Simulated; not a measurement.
# Zn15CdO16: levels at named points, part 3 of 3

The task, for Zn15CdO16: read the levels at named points of the zone under several functionals.

DFT PBEsol, scalar-relativistic, plane waves, PAW. Steps at another level of theory say so in their titles or inputs.

## Step 4: Levels with r2SCAN

The input, input.yaml:

```yaml
crystal:
  lattice:
    - [3.2510935656, -5.6310592358, 0.0]
    - [3.2510935656, 5.6310592358, 0.0]
    - [0.0, 0.0, 10.5002785059]
  atoms:
    - { symbol: Cd, position: [0.3333333333, 0.1666666667, 0.2541553861] }
    - { symbol: Zn, position: [0.3333333333, 0.1666666667, 0.7491041369] }
    - { symbol: Zn, position: [0.8336611643, 0.1673223286, 0.249513233] }
    - { symbol: Zn, position: [0.8318970849, 0.1637941698, 0.7501285656] }
    - { symbol: Zn, position: [0.3326776714, 0.6663388357, 0.249513233] }
    - { symbol: Zn, position: [0.3362058302, 0.6681029151, 0.7501285656] }
    - { symbol: Zn, position: [0.8336611643, 0.6663388357, 0.249513233] }
    - { symbol: Zn, position: [0.8318970849, 0.6681029151, 0.7501285656] }
    - { symbol: Zn, position: [0.6693124031, 0.3346562016, -0.0049315558] }
    - { symbol: Zn, position: [0.672434436, 0.336217218, 0.5047070802] }
    - { symbol: Zn, position: [0.1653437984, 0.3346562016, -0.0049315558] }
    - { symbol: Zn, position: [0.163782782, 0.336217218, 0.5047070802] }
    - { symbol: Zn, position: [0.6666666667, 0.8333333333, 0.0014041561] }
    - { symbol: Zn, position: [0.6666666667, 0.8333333333, 0.4981159942] }
    - { symbol: Zn, position: [0.1653437984, 0.8306875969, -0.0049315558] }
    - { symbol: Zn, position: [0.163782782, 0.827565564, 0.5047070802] }
    - { symbol: O, position: [0.6888908902, 0.3444454451, 0.1818843224] }
    - { symbol: O, position: [0.6687096447, 0.3343548223, 0.6926711166] }
    - { symbol: O, position: [0.1555545549, 0.3444454451, 0.1818843224] }
    - { symbol: O, position: [0.1656451777, 0.3343548223, 0.6926711166] }
    - { symbol: O, position: [0.6666666667, 0.8333333333, 0.1909120969] }
    - { symbol: O, position: [0.6666666667, 0.8333333333, 0.6866684526] }
    - { symbol: O, position: [0.1555545549, 0.8111091098, 0.1818843224] }
    - { symbol: O, position: [0.1656451777, 0.8312903553, 0.6926711166] }
    - { symbol: O, position: [0.3333333333, 0.1666666667, 0.4605006766] }
    - { symbol: O, position: [0.3333333333, 0.1666666667, 0.9389992128] }
    - { symbol: O, position: [0.8338307955, 0.167661591, 0.4391263956] }
    - { symbol: O, position: [0.8315808716, 0.1631617432, 0.9376408051] }
    - { symbol: O, position: [0.332338409, 0.6661692045, 0.4391263956] }
    - { symbol: O, position: [0.3368382568, 0.6684191284, 0.9376408051] }
    - { symbol: O, position: [0.8338307955, 0.6661692045, 0.4391263956] }
    - { symbol: O, position: [0.8315808716, 0.6684191284, 0.9376408051] }
basis:
  ecutwfc: 500
kpoints:
  mp_grid: { grid: [6, 6, 4] }
  band_path: { path: [[0.0, 0.0, 0.0], [0.05, 0.0, 0.0]], npoints: 1 }
hamiltonian:
  xc: r2scan
scf:
  occupations: { method: gaussian, width: 0.02 }
  n_extra_bands: 19
output:
  forces: true
  stress: true
  eigenvalues: true
```

Started as:

```console
> dft run input.yaml --threads 8 --pin off --max-ram 22528MiB --backend cpu --events-out ev --progress --plain --runs-dir out
```

Standard output:

```text
Warning: RAYON_NUM_THREADS=8 ignored (pool sized by the plan → 8); use --threads N
scf.n_extra_bands = 19 over 148 filled bands (N_el = 296.0): the run solves 167 bands
Engine: dft, aarch64-unknown-linux-gnu
Pseudopotentials: kind: paw
Pseudopotential: Cd, paw, valence charge 20, recommended cutoff 500 eV (meta_gga), Cd.paw
Pseudopotential: Zn, paw, valence charge 12, recommended cutoff 500 eV (meta_gga), Zn.paw
Pseudopotential: O, paw, valence charge 6, recommended cutoff 500 eV (meta_gga), O.paw
Functional definition: r2SCAN
  parameter k0 = 0.174
  parameter k1 = 0.065
  parameter a1 = 4.9479
  exchange = r2scan_x(k0 = k0, k1 = k1, a1 = a1)
  correlation = r2scan_c
Crystal: 32 atoms, lattice volume = 384.459 Å³
Basis set: ecut = 500 eV, 9813 PW (Γ), exchange–correlation on 192×192×320 points (64 copies of the dense FFT grid, shifted against one another)
Bands: 167, of which v1, the nominal top of the filled ones, is band 148 counted from 1 (147 counted from 0)
Symmetry: 6 space group operations
Space group: P3m1 (ITA 156), of the structure as read, at distance tolerance 7.3e-5 Å
k-points: 24 of 144 (time reversal used)
Non-local potential: Cd, projectors of the file, l = 0: 3, l = 1: 2, l = 2: 2, l = 3: 1
Non-local potential: Zn, projectors of the file, l = 0: 2, l = 1: 2, l = 2: 3, l = 3: 1
Non-local potential: O, projectors of the file, l = 0: 2, l = 1: 2, l = 2: 1
PAW form: soft (Blöchl's): semilocal exchange-correlation on the pseudo side does not see the compensation charge
PAW frozen core: Cd, regenerated for the run's functional (the file was generated under x = pbe(κ = 0.804, μ = 0.2195149727645171), c = pbe(β = 0.06672455060314922))
PAW frozen core: Zn, regenerated for the run's functional (the file was generated under x = pbe(κ = 0.804, μ = 0.2195149727645171), c = pbe(β = 0.06672455060314922))
PAW frozen core: O, regenerated for the run's functional (the file was generated under x = pbe(κ = 0.804, μ = 0.2195149727645171), c = pbe(β = 0.06672455060314922))
PAW one-centre angular grid: Cd, 590 points (default); XC on 160 Gauss nodes
PAW one-centre angular grid: Zn, 590 points (default); XC on 261 of its mesh's 2673 points in the sphere
PAW one-centre angular grid: O, 302 points (default); XC on 160 Gauss nodes
Initial density: superposition of atomic densities (neutral atoms: chi_scale 0, normalization atom), corrected by the library's trained network
Initial wavefunctions: pseudopotential atomic-orbital guess
Functional: x = r2scan, c = r2scan; τ floored in thin density (d = 2e-4 eV/Å³)
SCF iter   1: F=—  HF=-67259.952823 eV  |F-HF|=—  |Δ(HF+E_count)|=         —  Δρ=1.97e-2  dr2=7.48e-1  dr2_τ=8.17e-1  ethr=1.77e-3  ⟨swp⟩=5.8  Hψ=14198  notcnv=0  defer=14
preconditioner: auto → Resta (q_TF=auto, 2.612 Å⁻¹)  ε∞=7.7  [insulator: Δε(μ)=1.240 eV  Ē_g=12.375 eV  σ=0.020 eV  W_gap=1.00  n_scr=110 (ndim 8)  ℏωp=32.1 eV  f_vac=0.038  D(μ)=0.00/eV (n_scr^D=0)  ε∞_Penn≈7.7]
SCF iter   2: F=—  HF=-67260.159272 eV  |F-HF|=—  |Δ(HF+E_count)|=   2.06e-1  Δρ=5.06e-3  dr2=8.03e-2  dr2_τ=5.99e-3  ethr=2.53e-4  ⟨swp⟩=2.0  Hψ=7862  notcnv=0  defer=323
SCF iter   3: F=—  HF=-67260.139288 eV  |F-HF|=—  |Δ(HF+E_count)|=   2.00e-2  Δρ=4.74e-3  dr2=4.55e-2  dr2_τ=1.90e-3  ethr=2.71e-5  ⟨swp⟩=2.0  Hψ=7345  notcnv=0  defer=323
SCF iter   4: F=—  HF=-67260.129414 eV  |F-HF|=—  |Δ(HF+E_count)|=   9.87e-3  Δρ=5.83e-4  dr2=1.25e-3  dr2_τ=2.25e-4  ethr=1.54e-5  ⟨swp⟩=2.5  Hψ=6132  notcnv=0  defer=323
SCF iter   5: F=—  HF=-67260.130072 eV  |F-HF|=—  |Δ(HF+E_count)|=   6.58e-4  Δρ=3.20e-4  dr2=3.06e-4  dr2_τ=1.85e-5  ethr=4.24e-7  ⟨swp⟩=2.0  Hψ=5886  notcnv=0  defer=323
SCF iter   6: F=—  HF=-67260.130232 eV  |F-HF|=—  |Δ(HF+E_count)|=   1.60e-4  Δρ=9.85e-5  dr2=3.18e-5  dr2_τ=2.89e-6  ethr=1.03e-7  ⟨swp⟩=2.0  Hψ=6662  notcnv=0  defer=323
SCF iter   7: F=—  HF=-67260.130465 eV  |F-HF|=—  |Δ(HF+E_count)|=   2.33e-4  Δρ=5.14e-5  dr2=8.46e-6  dr2_τ=5.45e-7  ethr=1.07e-8  ⟨swp⟩=2.0  Hψ=7221  notcnv=0  defer=323
SCF iter   8: F=—  HF=-67260.130465 eV  |F-HF|=—  |Δ(HF+E_count)|=   2.46e-7  Δρ=1.72e-5  dr2=1.67e-6  dr2_τ=4.81e-8  ethr=2.86e-9  ⟨swp⟩=2.0  Hψ=6887  notcnv=0  defer=323
SCF iter   9: F=—  HF=-67260.130465 eV  |F-HF|=—  |Δ(HF+E_count)|=   6.09e-8  Δρ=1.23e-5  dr2=5.53e-7  dr2_τ=4.88e-8  ethr=5.65e-10  ⟨swp⟩=2.0  Hψ=7027  notcnv=0  defer=323
SCF iter  10: F=-67260.130465 eV  HF=-67260.130465 eV  |F-HF|=3.09e-8  |Δ(HF+E_count)|=   1.56e-7  Δρ=3.87e-6  dr2=5.57e-8  dr2_τ=6.86e-9  ethr=3.38e-11  ⟨swp⟩=8.5  Hψ=22279  notcnv=0
SCF 1 converged in 10 iterations: F = -67260.130465 eV  dr2 = 5.57e-8
NSCF: frozen V_eff on 2 k-points
SCF converged after 10 iterations
Free energy (F): -67260.130465 eV
Harris-Foulkes:  -67260.130465 eV  (|F-HF|=3.09e-8)
Internal energy: -67260.130465 eV  (E = F + TS)
E sigma→0 (E₀):  -67260.130465 eV
Fermi energy:    7.753252 eV
--- Per-component energies (eV) ---
  E_band       = -80.476095
  E_kinetic    = 5278.378461
  E_local      = -33681.424045  (includes V_loc(G=0)·N_el)
  E_nonlocal   = 10153.126074
  E_hartree    = 14071.474964
  E_xc         = -3187.263117
  E_vxc        = -2719.327178  (∫ρ·V_xc dr)
  E_paw        = -34485.204349  (= ΣΔE_a)
  E_vpaw       = -7421.688212  (= ΣTr[D̂ρ^β])
  E_aug_tail   = 0.014500  (compensation charges beyond the density's cutoff)
  E_vtau       = 167.508461  (kinetic-family band-sum trace: ∫τ·v_τ [+ j·A + Jᵃ·Aᵃ] dr)
  E_ewald      = -25405.417846
  E_core_change = -3.815106  (= ΣΔE_core)
  E_smearing   = -0.000000  (= −TS)
  E_closure    = -0.000000  (closes the sum)
  Σ components = -67260.130465   (vs F -67260.130465, Δ=0.00e0)
--- Forces (eV/Å), atoms counted from 1 ---
  atom   1  Cd     0.00000000    -0.00000000    -0.00934563
  atom   2  Zn     0.00000000    -0.00000000    -0.00961374
  atom   3  Zn     0.01723249     0.00994918    -0.02522458
  atom   4  Zn     0.00067383     0.00038904     0.00326964
  atom   5  Zn    -0.01723249     0.00994918    -0.02522458
  atom   6  Zn    -0.00067383     0.00038904     0.00326964
  atom   7  Zn    -0.00000000    -0.01989836    -0.02522458
  atom   8  Zn     0.00000000    -0.00077808     0.00326964
  atom   9  Zn     0.00786904    -0.00454319    -0.00177115
  atom  10  Zn    -0.00651523     0.00376157     0.01263037
  atom  11  Zn    -0.00000000     0.00908638    -0.00177115
  atom  12  Zn    -0.00000000    -0.00752314     0.01263037
  atom  13  Zn    -0.00000000     0.00000000    -0.00866847
  atom  14  Zn    -0.00000000     0.00000000     0.00141179
  atom  15  Zn    -0.00786904    -0.00454319    -0.00177115
  atom  16  Zn     0.00651523     0.00376157     0.01263037
  atom  17  O      0.03157424    -0.01822940    -0.00416548
  atom  18  O      0.00368134    -0.00212542    -0.00009291
  atom  19  O     -0.00000000     0.03645879    -0.00416548
  atom  20  O     -0.00000000     0.00425085    -0.00009291
  atom  21  O     -0.00000000     0.00000000     0.01320282
  atom  22  O      0.00000000     0.00000000    -0.00525399
  atom  23  O     -0.03157424    -0.01822940    -0.00416548
  atom  24  O     -0.00368134    -0.00212542    -0.00009291
  atom  25  O      0.00000000    -0.00000000     0.05178914
  atom  26  O      0.00000000    -0.00000000     0.01166534
  atom  27  O      0.00092874     0.00053621     0.00434077
  atom  28  O     -0.00223857    -0.00129244    -0.00395932
  atom  29  O     -0.00092874     0.00053621     0.00434077
  atom  30  O      0.00223857    -0.00129244    -0.00395932
  atom  31  O      0.00000000    -0.00107241     0.00434077
  atom  32  O      0.00000000     0.00258488    -0.00395932
  max |Σ_I F_I| component: 2.69e-4 eV/Å
--- Stress (GPa, compression-positive) ---
        0.543570       0.000000       0.000000
        0.000000       0.543570       0.000000
        0.000000       0.000000       0.374179
  P = ⅓ Tr σ = 0.4871 GPa (4.871 kbar)
--- Band table (eV; the first three rows and the last of 24) ---
  k-point 0: bands = ["-95.9087", "-56.1071", "-56.1071", "-56.0944", "-11.8767", "-11.5561", "-11.5306", "-11.2465", "-11.2465", "-11.2299", "-11.1904", "-11.1416", "-11.1416", "-11.1185", "-11.0945", "-11.0931", "-11.0931", "-11.0080", "-10.9873", "-10.9873", "0.0350", "0.0862", "0.0862", "0.1433", "0.1433", "1.0063", "1.0139", "1.0139", "1.0563", "1.0885", "1.0885", "1.1677", "1.2146", "1.3205", "1.3386", "1.3386", "1.3473", "1.3473", "1.4190", "1.4190", "1.4325", "1.4624", "1.4624", "1.5022", "1.5497", "1.5497", "1.5861", "1.6379", "1.7305", "1.7305", "1.7918", "1.8020", "1.8020", "1.8792", "1.8792", "1.8980", "1.9268", "1.9268", "1.9296", "1.9678", "1.9678", "2.0158", "2.0158", "2.0533", "2.0960", "2.1286", "2.1286", "2.1470", "2.1470", "2.1798", "2.5557", "2.5928", "2.5928", "2.6075", "2.6075", "2.7162", "2.7162", "2.7180", "2.7280", "2.7280", "2.7366", "2.7366", "2.7653", "2.8028", "2.8028", "2.8064", "2.8131", "2.8131", "2.8228", "2.8506", "2.8506", "2.8695", "2.8695", "2.8765", "2.8765", "2.8870", "2.9024", "2.9342", "2.9342", "2.9666", "3.0516", "3.3115", "3.3115", "3.3489", "3.3507", "3.3507", "3.3970", "3.3987", "3.3987", "3.5205", "3.6361", "3.6361", "3.7871", "4.3070", "4.3070", "4.4221", "4.8788", "4.8788", "4.8872", "4.9147", "4.9475", "5.5949", "5.5949", "5.6123", "5.6621", "5.6621", "5.7348", "5.7348", "5.7509", "5.7598", "5.7978", "5.7978", "5.8398", "5.8732", "5.9462", "5.9462", "6.3185", "6.3185", "6.3966", "6.3978", "6.3978", "6.7649", "6.7649", "6.8310", "6.8310", "7.0908", "7.2034", "7.2034", "8.3028", "10.9200", "11.0610", "12.9541", "13.1422", "13.2825", "13.2825", "13.3383", "13.3383", "13.4803", "13.5788", "13.6231", "13.6231", "14.4106", "14.4106", "14.7681", "15.2327", "15.2327", "15.2645"]
  k-point 1: bands = ["-95.9087", "-56.1071", "-56.1071", "-56.0944", "-11.8543", "-11.6672", "-11.4166", "-11.2405", "-11.2405", "-11.2334", "-11.2101", "-11.1605", "-11.1605", "-11.1335", "-11.0797", "-11.0771", "-11.0771", "-11.0098", "-10.9903", "-10.9903", "0.0403", "0.0886", "0.0886", "0.1435", "0.1435", "1.0340", "1.0445", "1.0445", "1.0884", "1.0962", "1.0962", "1.1797", "1.2194", "1.2873", "1.2873", "1.3179", "1.3500", "1.3500", "1.3782", "1.4237", "1.4237", "1.4473", "1.4618", "1.4618", "1.5483", "1.5483", "1.5987", "1.6030", "1.7122", "1.7122", "1.7380", "1.8157", "1.8157", "1.8686", "1.8686", "1.9397", "1.9472", "1.9472", "1.9645", "1.9711", "1.9711", "2.0253", "2.0253", "2.0295", "2.0809", "2.1064", "2.1064", "2.1308", "2.1308", "2.1543", "2.5953", "2.5953", "2.6106", "2.6267", "2.6267", "2.7117", "2.7117", "2.7180", "2.7302", "2.7302", "2.7426", "2.7426", "2.7577", "2.8052", "2.8052", "2.8067", "2.8108", "2.8108", "2.8231", "2.8315", "2.8315", "2.8617", "2.8617", "2.8812", "2.8833", "2.8833", "2.8992", "2.9364", "2.9364", "2.9677", "3.2286", "3.2979", "3.2979", "3.3355", "3.3355", "3.3395", "3.4006", "3.4196", "3.4196", "3.5186", "3.6112", "3.6112", "3.7831", "4.2999", "4.4801", "4.4801", "4.5807", "4.9413", "4.9413", "4.9504", "5.3477", "5.3477", "5.3867", "5.3867", "5.3952", "5.4202", "5.5688", "5.8632", "5.8632", "5.9110", "5.9548", "5.9633", "5.9633", "6.0142", "6.0319", "6.0319", "6.2857", "6.2857", "6.3495", "6.4174", "6.4174", "6.6464", "6.6464", "6.7649", "6.9481", "6.9481", "7.1774", "7.1774", "8.6775", "10.1986", "11.7225", "12.7654", "13.0780", "13.1307", "13.1307", "13.3585", "13.3931", "13.3931", "13.7330", "13.7330", "13.8458", "14.3440", "14.3440", "14.6980", "15.3638", "15.3744", "15.3744"]
  k-point 2: bands = ["-95.9087", "-56.1071", "-56.1071", "-56.0944", "-11.8116", "-11.7452", "-11.3280", "-11.2792", "-11.2325", "-11.2325", "-11.2139", "-11.1771", "-11.1771", "-11.1449", "-11.0698", "-11.0650", "-11.0650", "-11.0119", "-10.9939", "-10.9939", "0.0456", "0.0909", "0.0909", "0.1437", "0.1437", "1.0689", "1.0689", "1.0717", "1.1173", "1.1446", "1.1446", "1.2054", "1.2054", "1.2157", "1.2522", "1.2878", "1.3084", "1.3492", "1.3492", "1.3701", "1.4284", "1.4284", "1.4603", "1.4603", "1.5474", "1.5474", "1.5789", "1.6186", "1.6938", "1.6985", "1.6985", "1.8180", "1.8180", "1.8725", "1.8725", "1.9463", "1.9463", "1.9501", "1.9894", "1.9894", "2.0112", "2.0340", "2.0499", "2.0499", "2.0663", "2.0718", "2.0718", "2.1086", "2.1120", "2.1120", "2.5948", "2.5948", "2.6501", "2.6501", "2.6732", "2.7052", "2.7052", "2.7180", "2.7318", "2.7318", "2.7318", "2.7578", "2.7578", "2.7932", "2.7932", "2.8070", "2.8101", "2.8101", "2.8188", "2.8188", "2.8235", "2.8553", "2.8553", "2.8762", "2.8863", "2.8863", "2.8960", "2.9383", "2.9383", "2.9688", "3.2937", "3.2937", "3.3111", "3.3111", "3.3210", "3.3923", "3.4510", "3.4510", "3.5153", "3.5799", "3.5799", "3.6354", "3.7378", "3.8283", "4.8634", "4.8634", "4.8937", "4.9098", "4.9098", "5.0400", "5.0782", "5.0819", "5.0819", "5.1703", "5.1703", "5.1973", "5.9635", "5.9635", "5.9979", "6.0238", "6.0427", "6.0427", "6.1082", "6.1082", "6.1165", "6.1585", "6.2097", "6.2097", "6.2143", "6.2607", "6.4668", "6.4668", "6.5532", "6.5532", "7.0369", "7.0369", "7.1302", "7.1302", "9.2947", "9.5037", "12.2967", "12.3651", "13.0341", "13.1266", "13.1266", "13.2525", "13.2525", "13.2754", "13.9633", "13.9633", "14.0744", "14.2115", "14.2115", "14.5866", "15.4842", "15.5684", "15.5684"]
  k-point 23: bands = ["-95.9087", "-56.1071", "-56.1071", "-56.0944", "-11.4857", "-11.4813", "-11.4684", "-11.4461", "-11.4408", "-11.3390", "-11.1678", "-11.1623", "-11.1344", "-11.1244", "-11.1040", "-11.0935", "-11.0922", "-11.0321", "-11.0202", "-11.0081", "-0.0071", "0.0774", "0.0968", "0.1798", "0.1880", "1.1211", "1.1323", "1.1493", "1.1875", "1.1879", "1.1918", "1.2762", "1.2764", "1.3205", "1.3293", "1.3881", "1.4044", "1.4270", "1.4951", "1.5269", "1.5337", "1.5449", "1.5536", "1.5595", "1.5870", "1.6002", "1.6032", "1.6063", "1.6196", "1.6839", "1.6869", "1.7211", "1.7214", "1.7447", "1.7744", "1.8092", "1.8216", "1.8295", "1.8627", "1.8681", "1.8743", "1.8810", "1.8925", "1.9131", "1.9606", "2.0191", "2.1406", "2.1640", "2.2634", "2.2728", "2.3545", "2.5228", "2.5382", "2.5391", "2.5823", "2.5829", "2.6092", "2.6108", "2.6328", "2.6387", "2.6657", "2.6703", "2.7004", "2.7120", "2.7440", "2.7475", "2.7880", "2.8002", "2.8098", "2.8421", "2.8521", "2.8711", "2.8786", "2.8879", "2.8892", "2.8905", "2.9378", "2.9473", "2.9552", "3.0168", "3.4646", "3.5293", "3.5565", "3.5753", "3.7116", "3.7513", "3.7948", "3.8053", "3.8383", "3.8504", "3.8571", "3.9813", "4.7283", "4.7520", "4.7733", "4.8068", "4.8303", "4.8513", "4.8593", "4.9233", "4.9240", "4.9464", "5.0184", "5.0971", "5.0986", "5.2164", "5.4228", "5.4526", "5.4650", "5.4885", "5.5531", "5.5715", "5.5992", "5.6098", "5.6534", "5.6678", "6.2692", "6.3018", "6.3124", "6.3404", "6.3828", "6.4112", "6.4753", "6.4864", "6.5011", "6.5167", "6.5201", "6.5363", "11.2812", "11.6063", "11.6576", "11.8323", "11.8336", "11.9662", "13.9474", "14.1287", "14.1726", "14.2174", "14.2828", "14.4478", "15.2754", "15.4863", "15.5271", "15.5477", "15.6770", "15.7732", "15.7845"]
```

It took 83 s on 8 threads of Arm Neoverse V1, shared host; peak memory 4.4 GiB.

Levels at named points, in eV from the top of the last band filled by count:

| point | band 146 | band 147 | band 148 | band 149 | band 150 | band 151 |
| --- | --- | --- | --- | --- | --- | --- |
| Γ | -0.11 | 0.00 | 0.00 | 1.10 | 3.72 | 3.86 |
| near G | -0.12 | -0.05 | 0.00 | 1.16 | 3.74 | 3.88 |

## Step 5: All levels side by side

| level | k mesh | gap (eV) | least direct gap (eV) | top at | bottom at | CPU time (s) |
| --- | --- | --- | --- | --- | --- | --- |
| PBEsol | 6×6×4 | 0.58 | 0.58 | Γ | Γ | 370 |
| r2SCAN | 6×6×4 | 1.10 | 1.10 | Γ | Γ | 630 |

Gaps are by band count over the mesh and the named points; a gap of 0 means that the bands overlap or touch.

## Step 6: Results

The summary covers parts 1 to 3.

| quantity | value |
| --- | --- |
| gap, PBEsol | 0.58 eV, direct |
| gap, r2SCAN | 1.10 eV, direct |

**Reading.** The gap runs from 0.58 eV (PBEsol) to 1.10 eV (r2SCAN).

The gaps are Kohn-Sham values of a semilocal functional, not quasiparticle or optical gaps. Such gaps usually fall short of the measured ones.
